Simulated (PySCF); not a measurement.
# NiH₆O₆ (-2): ligand-field states, part 3 of 3

PySCF 2.14.0. Atoms count from 0. The steps go on from the part before.

## (6) Ligand-field states: state-averaged CASSCF (axial bond length × 1.1) in water

Job settings and geometry (Å):

```
{"job": {"kind": "lf", "basis": {"metal": "x2c-TZVPall", "ligand": "x2c-SVPall"}, "nevpt": true, "solvent": "water", "reuse": true}, "charge": -2, "metal": "Ni", "open_shell": "d6"}
Ni     0.000000     0.000000     0.000000
O      0.000000     0.000000     1.991000
H      0.800000     0.000000     2.531000
O      0.000000     0.000000    -1.991000
H     -0.800000     0.000000    -2.531000
O      1.810000     0.000000     0.000000
H      2.350000     0.800000     0.000000
O     -1.810000     0.000000     0.000000
H     -2.350000    -0.800000     0.000000
O      0.000000     1.810000     0.000000
H      0.000000     2.350000     0.800000
O     -0.000000    -1.810000     0.000000
H     -0.000000    -2.350000    -0.800000
```

Method: state-averaged CASSCF of the metal d shell, SC-NEVPT2 on the averaged canonical orbitals, state-interaction spin-orbit coupling.

Output:

```text
basis functions 162, electrons 84, active (6e, 5o)
start from the orbitals of the previous structure
stage 1: DIIS on the effective Fock matrix, level shift 0.30
cycle   1  E = -1971.0364689963  dE = -1.971e+03  max|g| = 1.360e+00
cycle   2  E = -1971.4465566136  dE = -4.101e-01  max|g| = 1.252e-01
cycle   3  E = -1971.4134033368  dE =  3.315e-02  max|g| = 7.347e-02
cycle   4  E = -1971.2644227384  dE =  1.490e-01  max|g| = 2.869e-01
cycle   5  E = -1970.7793421266  dE =  4.851e-01  max|g| = 6.358e-01
cycle   6  E = -1970.4801188437  dE =  2.992e-01  max|g| = 8.781e-01
cycle   7  E = -1970.0864392973  dE =  3.937e-01  max|g| = 1.073e+00
cycle   8  E = -1969.8105785078  dE =  2.759e-01  max|g| = 1.267e+00
cycle   9  E = -1969.7006516730  dE =  1.099e-01  max|g| = 1.314e+00
cycle  10  E = -1969.6625741047  dE =  3.808e-02  max|g| = 1.334e+00
cycle  11  E = -1969.6526619747  dE =  9.912e-03  max|g| = 1.338e+00
cycle  12  E = -1969.6633487107  dE = -1.069e-02  max|g| = 1.329e+00
cycle  13  E = -1969.6560519012  dE =  7.297e-03  max|g| = 1.331e+00
cycle  14  E = -1969.7776724560  dE = -1.216e-01  max|g| = 1.093e+00
cycle  15  E = -1971.0394280670  dE = -1.262e+00  max|g| = 2.372e-01
stage 2: quasi-Newton rotations from the point of smallest gradient
cycle  17  E = -1971.4590645116  dE = -4.566e-02  max|g| = 4.733e-02
cycle  18  E = -1971.4674633019  dE = -8.399e-03  max|g| = 4.899e-02
cycle  19  E = -1971.4710421393  dE = -3.579e-03  max|g| = 2.218e-02
cycle  20  E = -1971.4714198465  dE = -3.777e-04  max|g| = 1.629e-02
cycle  21  E = -1971.4719019950  dE = -4.821e-04  max|g| = 7.073e-03
cycle  22  E = -1971.4719881720  dE = -8.618e-05  max|g| = 2.158e-03
cycle  23  E = -1971.4720076559  dE = -1.948e-05  max|g| = 7.351e-04
cycle  24  E = -1971.4720101820  dE = -2.526e-06  max|g| = 2.304e-04
cycle  25  E = -1971.4720105611  dE = -3.791e-07  max|g| = 2.436e-04
cycle  26  E = -1971.4720106525  dE = -9.145e-08  max|g| = 7.683e-05
cycle  27  E = -1971.4720106644  dE = -1.188e-08  max|g| = 3.213e-05
cycle  28  E = -1971.4720106659  dE = -1.428e-09  max|g| = 1.798e-05
cycle  29  E = -1971.4720106661  dE = -2.710e-10  max|g| = 8.492e-06
converged average energy = -1971.4720106661

 mult deg   label        CASSCF/cm-1   NEVPT2/cm-1
   1   1   1Ag                 0.0           0.0
   3   1   3Ag              -906.2       22908.2
   1   1   1Ag              6870.5       30167.8
   3   1   3Ag              2152.0       31098.3
   3   1   3Ag              5288.4       31146.9
   3   1   3Ag             -3006.8       31871.9
   1   1   1Ag              5436.6       38771.0
   1   1   1Ag             12613.6       38900.9
   3   1   3Ag              9737.3       40916.4
   3   1   3Ag              8604.6       42564.0
   1   1   1Ag             14639.8       43738.0
   5   1   5Ag             -3049.7       45238.5
   5   1   5Ag             -3389.6       47648.9
   5   1   5Ag             -2071.4       49107.0
   3   1   3Ag              9016.7       55355.3
   1   1   1Ag             19397.3       56156.3
   3   1   3Ag             14548.4       56503.2
   1   1   1Ag             20183.5       56861.1
   3   1   3Ag             17266.7       60036.5
   3   1   3Ag             13778.0       63437.7
   3   1   3Ag             22475.1       63569.0
   3   1   3Ag             20556.9       64144.6
   3   1   3Ag             16632.1       64232.1
   1   1   1Ag             21287.2       65506.0
   3   1   3Ag             18216.8       66363.5
   1   1   1Ag             26836.2       66456.3
   3   1   3Ag             21381.2       67031.5
   3   1   3Ag             21065.1       67466.1
   1   1   1Ag             21976.9       68888.9
   3   1   3Ag             23908.1       68934.2
   3   1   3Ag             21178.8       70146.5
   3   1   3Ag             23591.3       70196.2
   1   1   1Ag             30598.2       71427.3
   1   1   1Ag             27204.0       71787.9
   3   1   3Ag             23427.2       71992.0
   1   1   1Ag             25524.9       73225.5
   5   1   5Ag             11984.5       73412.0
   1   1   1Ag             31408.1       73527.6
   1   1   1Ag             32002.8       75489.7
   1   1   1Ag             35062.6       75791.7
   1   1   1Ag             32560.7       76653.2
   1   1   1Ag             34109.7       77897.9
   1   1   1Ag             33273.4       80257.5
   5   1   5Ag             19805.2       80765.4
   1   1   1Ag             36285.4       81770.7
   3   1   3Ag             35013.5       84428.9
   3   1   3Ag             33207.2       87077.5
   3   1   3Ag             31367.9       87595.1
   3   1   3Ag             36407.0       87642.2
   3   1   3Ag             38646.7       88470.3
   1   1   1Ag             47424.7       89882.5
   1   1   1Ag             41922.7       90127.7
   3   1   3Ag             37877.5       90994.6
   3   1   3Ag             38273.2       92022.5
   3   1   3Ag             40790.4       93316.5
   1   1   1Ag             45574.2       93596.4
   1   1   1Ag             42688.1       93936.0
   3   1   3Ag             39569.8       95951.4
   3   1   3Ag             46699.9       96033.2
   1   1   1Ag             46354.9       96316.2

spin-orbit levels / cm-1
      0.00  x1  1Ag 1.00
  22900.00  x1  3Ag 0.99
  22902.23  x1  3Ag 0.99
  22917.09  x1  3Ag 1.00
  29905.82  x1  1Ag 0.79 3Ag 0.15 3Ag 0.05
  30943.31  x1  3Ag 0.74 3Ag 0.16 3Ag 0.10
  31065.99  x1  3Ag 0.49 3Ag 0.43 3Ag 0.05
  31093.90  x1  3Ag 0.55 3Ag 0.40
  31163.18  x1  3Ag 0.90 3Ag 0.09
  31172.39  x1  3Ag 0.73 3Ag 0.26
  31257.38  x1  3Ag 0.50 3Ag 0.32 1Ag 0.15
  31893.83  x1  3Ag 0.99
  32072.60  x1  3Ag 0.84 3Ag 0.15
  32084.25  x1  3Ag 0.85 3Ag 0.12
  38734.56  x1  1Ag 0.94 3Ag 0.04
  38767.52  x1  1Ag 0.92 3Ag 0.04
  40880.12  x1  3Ag 0.97
  40956.89  x1  3Ag 0.93 1Ag 0.04
  41015.63  x1  3Ag 0.96 1Ag 0.04
  42574.03  x1  3Ag 0.95
  42591.40  x1  3Ag 0.98
  42642.72  x1  3Ag 0.96
  43829.10  x1  1Ag 0.96
  45239.01  x1  5Ag 0.97
  45245.21  x1  5Ag 0.97
  45266.50  x1  5Ag 0.98
  45299.41  x1  5Ag 0.99
  45301.89  x1  5Ag 0.99
  47654.48  x1  5Ag 0.95 5Ag 0.04
  47659.52  x1  5Ag 0.95 5Ag 0.04
```

Wall time 12 s (1 thread of Arm Neoverse V2, shared host); peak memory 0.43 GiB.

Warnings kept with the result: strongly covalent, metal-shell active space is small for this complex.

In short:

| quantity | value |
| --- | --- |
| spin-orbit constant ζ | 605 cm⁻¹ |

Powder susceptibility:

| T (K) | χT (cm³ K/mol) | μ(eff) |
| --- | --- | --- |
| 2 | 0.000 | 0.03 |
| 20 | 0.001 | 0.09 |
| 100 | 0.005 | 0.20 |
| 300 | 0.015 | 0.35 |

## (7) Ligand-field states: state-averaged CASSCF (axial bond length × 1.2) in water

Settings changed since step 6:

```diff
@@ -2,6 +2,6 @@
 Ni     0.000000     0.000000     0.000000
-O      0.000000     0.000000     1.991000
-H      0.800000     0.000000     2.531000
-O      0.000000     0.000000    -1.991000
-H     -0.800000     0.000000    -2.531000
+O      0.000000     0.000000     2.172000
+H      0.800000     0.000000     2.712000
+O      0.000000     0.000000    -2.172000
+H     -0.800000     0.000000    -2.712000
 O      1.810000     0.000000     0.000000
```

With the program's defaults for keys left out, this is: state-averaged CASSCF of the metal d shell, SC-NEVPT2 on the averaged canonical orbitals, state-interaction spin-orbit coupling.

Output:

```text
basis functions 162, electrons 84, active (6e, 5o)
start from the orbitals of the previous structure
stage 1: DIIS on the effective Fock matrix, level shift 0.30
cycle   1  E = -1970.5459173022  dE = -1.971e+03  max|g| = 1.682e+00
cycle   2  E = -1971.3689634933  dE = -8.230e-01  max|g| = 1.767e-01
cycle   3  E = -1971.3297155096  dE =  3.925e-02  max|g| = 2.949e-01
cycle   4  E = -1971.2057871469  dE =  1.239e-01  max|g| = 1.801e-01
cycle   5  E = -1970.8363575551  dE =  3.694e-01  max|g| = 4.546e-01
cycle   6  E = -1970.2070741428  dE =  6.293e-01  max|g| = 7.432e-01
cycle   7  E = -1969.6288654802  dE =  5.782e-01  max|g| = 1.321e+00
cycle   8  E = -1969.2346408721  dE =  3.942e-01  max|g| = 1.499e+00
cycle   9  E = -1968.9853430589  dE =  2.493e-01  max|g| = 1.570e+00
cycle  10  E = -1968.8033508527  dE =  1.820e-01  max|g| = 1.543e+00
cycle  11  E = -1968.6629152733  dE =  1.404e-01  max|g| = 1.582e+00
cycle  12  E = -1968.5855758388  dE =  7.734e-02  max|g| = 1.550e+00
cycle  13  E = -1968.5796895201  dE =  5.886e-03  max|g| = 1.537e+00
cycle  14  E = -1968.8046326419  dE = -2.249e-01  max|g| = 1.419e+00
cycle  15  E = -1969.6123205086  dE = -8.077e-01  max|g| = 8.867e-01
stage 2: quasi-Newton rotations from the point of smallest gradient
cycle  18  E = -1971.4183941228  dE = -4.943e-02  max|g| = 1.463e-01
cycle  19  E = -1971.4552108925  dE = -3.682e-02  max|g| = 5.835e-02
cycle  20  E = -1971.4586472657  dE = -3.436e-03  max|g| = 7.758e-03
cycle  21  E = -1971.4592732055  dE = -6.259e-04  max|g| = 4.673e-03
cycle  22  E = -1971.4594892657  dE = -2.161e-04  max|g| = 2.876e-03
cycle  23  E = -1971.4595382780  dE = -4.901e-05  max|g| = 1.113e-03
cycle  24  E = -1971.4595574131  dE = -1.914e-05  max|g| = 6.997e-04
cycle  25  E = -1971.4595617508  dE = -4.338e-06  max|g| = 4.254e-04
cycle  26  E = -1971.4595629901  dE = -1.239e-06  max|g| = 1.968e-04
cycle  27  E = -1971.4595632912  dE = -3.010e-07  max|g| = 8.460e-05
cycle  28  E = -1971.4595633505  dE = -5.932e-08  max|g| = 3.319e-05
cycle  29  E = -1971.4595633608  dE = -1.033e-08  max|g| = 1.192e-05
cycle  30  E = -1971.4595633630  dE = -2.146e-09  max|g| = 5.365e-06
converged average energy = -1971.4595633630

 mult deg   label        CASSCF/cm-1   NEVPT2/cm-1
   3   1   3Ag                 0.0           0.0
   1   1   1Ag              8379.0         424.2
   1   1   1Ag              5976.6        3603.3
   1   1   1Ag              4166.3        4156.2
   3   1   3Ag              1576.7        8704.0
   3   1   3Ag             -3451.1       13139.7
   3   1   3Ag             10900.7       20852.1
   5   1   5Ag             -1930.6       21124.9
   1   1   1Ag             13565.5       21392.7
   3   1   3Ag             12391.9       25967.3
   1   1   1Ag             18537.2       28132.0
   3   1   3Ag              4770.2       29106.4
   5   1   5Ag              -753.2       29183.5
   5   1   5Ag             -2494.1       29613.4
   3   1   3Ag             14143.0       29886.3
   3   1   3Ag             12800.8       30176.8
   3   1   3Ag             11611.4       33467.7
   1   1   1Ag             18291.4       36967.6
   1   1   1Ag             18076.6       37179.6
   3   1   3Ag             18045.8       37224.0
   1   1   1Ag             21672.8       37801.6
   3   1   3Ag             22913.7       38598.7
   3   1   3Ag             22376.2       39948.8
   3   1   3Ag             21456.0       40405.3
   1   1   1Ag             24557.4       42658.9
   1   1   1Ag             22944.2       42701.0
   3   1   3Ag             17275.2       43139.8
   3   1   3Ag             21652.1       45798.4
   3   1   3Ag             21534.5       46202.2
   1   1   1Ag             31450.6       46705.6
   1   1   1Ag             33106.7       47671.4
   5   1   5Ag              8055.3       47979.2
   3   1   3Ag             19285.5       48395.3
   3   1   3Ag             24362.7       48445.7
   1   1   1Ag             23690.2       48926.5
   3   1   3Ag             24665.7       49100.6
   3   1   3Ag             24187.8       49350.7
   1   1   1Ag             31184.0       50846.2
   1   1   1Ag             32877.7       53177.7
   1   1   1Ag             25312.7       53849.8
   1   1   1Ag             35180.7       54057.5
   1   1   1Ag             33710.6       56080.1
   1   1   1Ag             35711.4       56530.8
   1   1   1Ag             36667.6       58572.4
   3   1   3Ag             27368.9       59773.1
   5   1   5Ag             21401.4       60363.4
   3   1   3Ag             39109.1       63563.0
   3   1   3Ag             34220.3       63697.4
   1   1   1Ag             47517.7       64116.6
   3   1   3Ag             32324.1       65276.4
   3   1   3Ag             31030.2       65632.1
   1   1   1Ag             38858.4       65783.0
   3   1   3Ag             39516.5       67605.3
   3   1   3Ag             35422.8       68881.6
   1   1   1Ag             40084.6       69059.6
   3   1   3Ag             34963.5       69881.1
   3   1   3Ag             40919.0       70435.5
   1   1   1Ag             42145.1       71225.4
   1   1   1Ag             49438.1       72053.7
   3   1   3Ag             45265.1       72667.6

spin-orbit levels / cm-1
      0.00  x1  3Ag 0.88 1Ag 0.10
    139.13  x1  3Ag 0.98
    192.03  x1  3Ag 0.99
    668.06  x1  1Ag 0.89 3Ag 0.10
   3808.67  x1  1Ag 0.98
   4393.10  x1  1Ag 0.97
   8881.89  x1  3Ag 0.99
   8891.72  x1  3Ag 0.99
   8949.14  x1  3Ag 0.99
  13321.51  x1  3Ag 0.99
  13367.83  x1  3Ag 0.99
  13392.64  x1  3Ag 0.98
  20743.16  x1  3Ag 0.70 5Ag 0.22 1Ag 0.07
  20770.55  x1  3Ag 0.67 5Ag 0.32
  20808.79  x1  3Ag 0.69 5Ag 0.30
  21342.90  x1  5Ag 0.99
  21343.40  x1  5Ag 1.00
  21412.48  x1  5Ag 0.61 1Ag 0.32 3Ag 0.06
  21544.93  x1  5Ag 0.70 3Ag 0.29
  21580.60  x1  5Ag 0.66 3Ag 0.32
  21723.01  x1  1Ag 0.58 3Ag 0.23 5Ag 0.18
  26100.18  x1  3Ag 0.96
  26153.28  x1  3Ag 0.97
  26157.80  x1  3Ag 0.97
  28182.69  x1  1Ag 0.88 3Ag 0.07
  29150.39  x1  5Ag 0.59 3Ag 0.25 3Ag 0.07
  29163.73  x1  5Ag 0.57 3Ag 0.26 3Ag 0.07
  29185.51  x1  5Ag 0.64 3Ag 0.22 3Ag 0.06
  29236.06  x1  5Ag 0.69 5Ag 0.18 3Ag 0.07
  29245.83  x1  5Ag 0.69 5Ag 0.17 3Ag 0.09
```

Run time: 12 s. Hardware: 1 thread of Arm Neoverse V2, shared host; peak memory 0.44 GiB.

Warnings kept with the result: strongly covalent, metal-shell active space is small for this complex.

In short:

| quantity | value |
| --- | --- |
| spin-orbit constant ζ | 593 cm⁻¹ |

Powder susceptibility:

| T (K) | χT (cm³ K/mol) | μ(eff) |
| --- | --- | --- |
| 2 | 0.018 | 0.37 |
| 20 | 0.175 | 1.18 |
| 100 | 0.734 | 2.42 |
| 300 | 0.980 | 2.80 |

## (8) Ligand field across the series

From the NEVPT2 states (cm⁻¹; the spread is that of the fitted one-electron ligand-field levels):

| step | setting | ground state | next state | orbital spread | Racah B | ζ | μ(eff), 300 K |
| --- | --- | --- | --- | --- | --- | --- | --- |
| 2 | as given | 1Ag | 3Ag at 30447 | 29428 | 949 | 614 | 0.34 |
| 3 | axial bond length × 0.9 | 1Ag | 3Ag at 20855 | 39807 | 973 | 616 | 0.35 |
| 4 | axial bond length × 0.95 | 1Ag | 3Ag at 26731 | 33962 | 975 | 616 | 0.34 |
| 5 | axial bond length × 1.05 | 1Ag | 3Ag at 27175 | 31192 | 937 | 610 | 0.34 |
| 6 | axial bond length × 1.1 | 1Ag | 3Ag at 22908 | 32485 | 915 | 605 | 0.35 |
| 7 | axial bond length × 1.2 | 3Ag | 1Ag at 424 | 36213 | 982 | 593 | 2.80 |

## (9) What came out

The summary covers parts 1 to 3.

| quantity | value |
| --- | --- |
| spin-orbit constant ζ (step 2, state-averaged CASSCF in water) | 614 cm⁻¹ |
| ground multiplicity, μ(eff) at 300 K (step 2, 6 donors at 1.81 Å) | 1, 0.34 μB |
| ground multiplicity, μ(eff) at 300 K (step 3, 6 donors at 1.63 to 1.81 Å) | 1, 0.35 μB |
| ground multiplicity, μ(eff) at 300 K (step 4, 6 donors at 1.72 to 1.81 Å) | 1, 0.34 μB |
| ground multiplicity, μ(eff) at 300 K (step 5, 6 donors at 1.81 to 1.90 Å) | 1, 0.34 μB |
| ground multiplicity, μ(eff) at 300 K (step 6, 6 donors at 1.81 to 1.99 Å) | 1, 0.35 μB |
| ground multiplicity, μ(eff) at 300 K (step 7, 6 donors at 1.81 to 2.17 Å) | 3, 2.80 μB |

**Reading.** In step 2, χT goes from 0.00 at 2 K to 0.01 cm³ K/mol at 300 K: the ground level is non-magnetic, and only a small temperature-independent term remains. In step 5 the ground spin is not settled: NEVPT2 puts multiplicity 1 lowest, 27175 cm⁻¹ below multiplicity 3, and CASSCF favours 5. In step 6 the ground spin is not settled: NEVPT2 puts multiplicity 1 lowest, 22908 cm⁻¹ below multiplicity 3, and CASSCF favours 5. In step 7 the ground spin is not settled: NEVPT2 puts multiplicity 3 lowest, 424 cm⁻¹ below multiplicity 1, within the method's error. The spread of the ligand-field levels runs from 29428 cm⁻¹ (as given) to 39807 cm⁻¹ (axial bond length × 0.9); μ(eff) at 300 K: 0.34 to 2.80 μB; the ground multiplicity changes (1, 3). The bonding is strongly covalent, and an active space of the metal's shell alone is small for it, so these values are rough.
